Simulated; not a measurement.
Debugging a single point in a Gaussian basis of C₄H₅BS, SMILES Bc1cccs1 (the Python package of the program (0.2.0)).

`energy_c4h5bs.py`:
```python
"""Single point of C4H5BS."""

import logging
import sys
import warnings

import dft as az

logging.basicConfig(stream=sys.stdout, format="%(levelname)s:%(name)s:%(message)s")
logger = logging.getLogger("calc")
logger.setLevel(logging.INFO)

BASIS_SET = "6-31G*"
XC = "pbe0"

warnings.simplefilter("ignore", az.DeckWarning)

geometry_ang = [
    ("B", (2.2385, 0.1248, 0.0818)),
    ("C", (0.6824, 0.2072, 0.0114)),
    ("C", (-0.1967, -0.8658, 0.0612)),
    ("C", (-1.5405, -0.4817, -0.0246)),
    ("C", (-1.7215, 0.8905, -0.1419)),
    ("S", (-0.2079, 1.6238, -0.1385)),
    ("H", (2.7736, -0.9232, 0.1876)),
    ("H", (2.8872, 1.1106, 0.0295)),
    ("H", (0.119, -1.8969, 0.1567)),
    ("H", (-2.3606, -1.1868, -0.0018)),
    ("H", (-2.6735, 1.3975, -0.2215)),
]
mol = az.Crystal.molecule()
for symbol, xyz in geometry_ang:
    mol = mol.atom(symbol, xyz)

calculation = mol.basis(gaussian=BASIS_SET).functional(XC)
try:
    report = calculation.run(threads=1, pin="off").report
except az.DftError as error:
    sys.exit(f"{type(error).__name__}: {error}")

logger.info(f"E = {report['free_energy_ev']:.6f} eV = {report['free_energy_ev'] / 27.211386246:.7f} Ha")
print("converged:", report["converged"], " doubts:", report["published_state_doubts"] or "none")

state = report["mean_field"]["state"]
logger.info(f"mean field: {state['energy']['hartree']:.7f} Ha, <S^2> = {abs(state['spin_squared']):.4f}, stability: {state.get('stability', {}).get('kind')}")
```

```console
$ python energy_c4h5bs.py
Traceback (most recent call last):
  File "energy_c4h5bs.py", line 35, in <module>
    calculation = mol.basis(gaussian=BASIS_SET).functional(XC)
                  ^^^^^^^^^
AttributeError: 'Crystal' object has no attribute 'basis'
$ echo $?
1
```

Why does it end like this?

The fault: settings are called on the crystal, without .calculation(). The correction:

```diff
--- before
+++ after
@@ -34,3 +34,3 @@
 
-calculation = mol.basis(gaussian=BASIS_SET).functional(XC)
+calculation = mol.calculation().basis(gaussian=BASIS_SET).functional(XC)
 try:
```

After the fix:

Running `python energy_c4h5bs.py` prints:
```text
INFO:calc:E = -15730.030927 eV = -578.0679744 Ha
converged: True  doubts: none
INFO:calc:mean field: -578.0679744 Ha, <S^2> = 0.0000, stability: minimum
```

What to keep in mind:
- Total energies depend on the basis set; only differences at equal settings carry meaning.
- The geometry is a force-field or estimated start, not a minimum of this method, and the basis set is short of its limit.
- Hardware and time: 3.8 s on 1 thread of Arm Neoverse V1, with other jobs on the host, peak memory 0.26 GiB.
